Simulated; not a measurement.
# LiAu: the cost of one run

Method: DFT LDA, scalar-relativistic, plane waves, PAW.

16 further runs of the same task are left out: 16 set aside as unsound or not needed.

### Step 1. The starting structure

The structure is trigonal, space group R-3m (No. 166). The conventional cell has a = 2.835 Å, b = 2.835 Å, c = 12.683 Å, α = 90.00°, β = 90.00°, γ = 120.00°. Li (site symmetry -3m) has 6 Au at 2.67 Å and 6 Li at 2.84 Å as nearest neighbours. Around Au (site symmetry -3m) lie 6 Li at 2.67 Å and 6 Au at 2.84 Å.

As a file:

```cif
data_structure
_symmetry_space_group_name_H-M 'P 1'
_symmetry_Int_Tables_number 1
_cell_length_a 4.5337
_cell_length_b 4.5337
_cell_length_c 4.5337
_cell_angle_alpha 36.445
_cell_angle_beta 36.445
_cell_angle_gamma 36.445
_cell_volume 29.44
loop_
_atom_site_label
_atom_site_type_symbol
_atom_site_fract_x
_atom_site_fract_y
_atom_site_fract_z
_atom_site_occupancy
Li1 Li 0.50000 0.50000 0.50000 1
Au1 Au 0.00000 0.00000 0.00000 1
```

It goes back to an entry of the Materials Project, which need not be the stable form.

It is the result of an earlier relaxation at this level (volume 14.72 Å³/atom; gap on the mesh: none (metal)).

### Step 2. Plan of the line

The energy is mapped over the lattice constants a and c of the conventional cell.

The axes are (1) lattice constant a (and b): 7 values from 2.750 to 2.921 Å; (2) lattice constant c: 7 values from 11.16 to 14.21 Å.

Nothing else is relaxed (symmetry fixes all fractional coordinates). Energies count from the relaxed crystal. Points are written as (first, second).

### Step 3. The run at (2.921 Å, 11.16 Å)

Contents of input.yaml:

```yaml
crystal:
  lattice:
    - [1.46025, 0.8430757306, 3.7205]
    - [-1.46025, 0.8430757306, 3.7205]
    - [0.0, -1.6861514612, 3.7205]
  atoms:
    - { symbol: Li, position: [0.5, 0.5, 0.5] }
    - { symbol: Au, position: [0.0, 0.0, 0.0] }
basis:
  ecutwfc: 520.0
kpoints:
  mp_grid: { grid: [18, 18, 18] }
hamiltonian:
  xc: lda
  pseudopotentials: { kind: paw }
scf:
  occupations: { method: gaussian, width: 0.15 }
output:
  forces: true
  stress: true
  eigenvalues: true
```

Run with:

```bash
dft run input.yaml --threads 1 --pin off --max-ram 2048MiB --backend cpu --events-out ev --progress --plain --runs-dir out
```

**Question.** How long does this run take on 1 thread of Arm Neoverse N1, shared host, and how much memory does it need?

About 28 s, with a peak of 0.53 GiB.
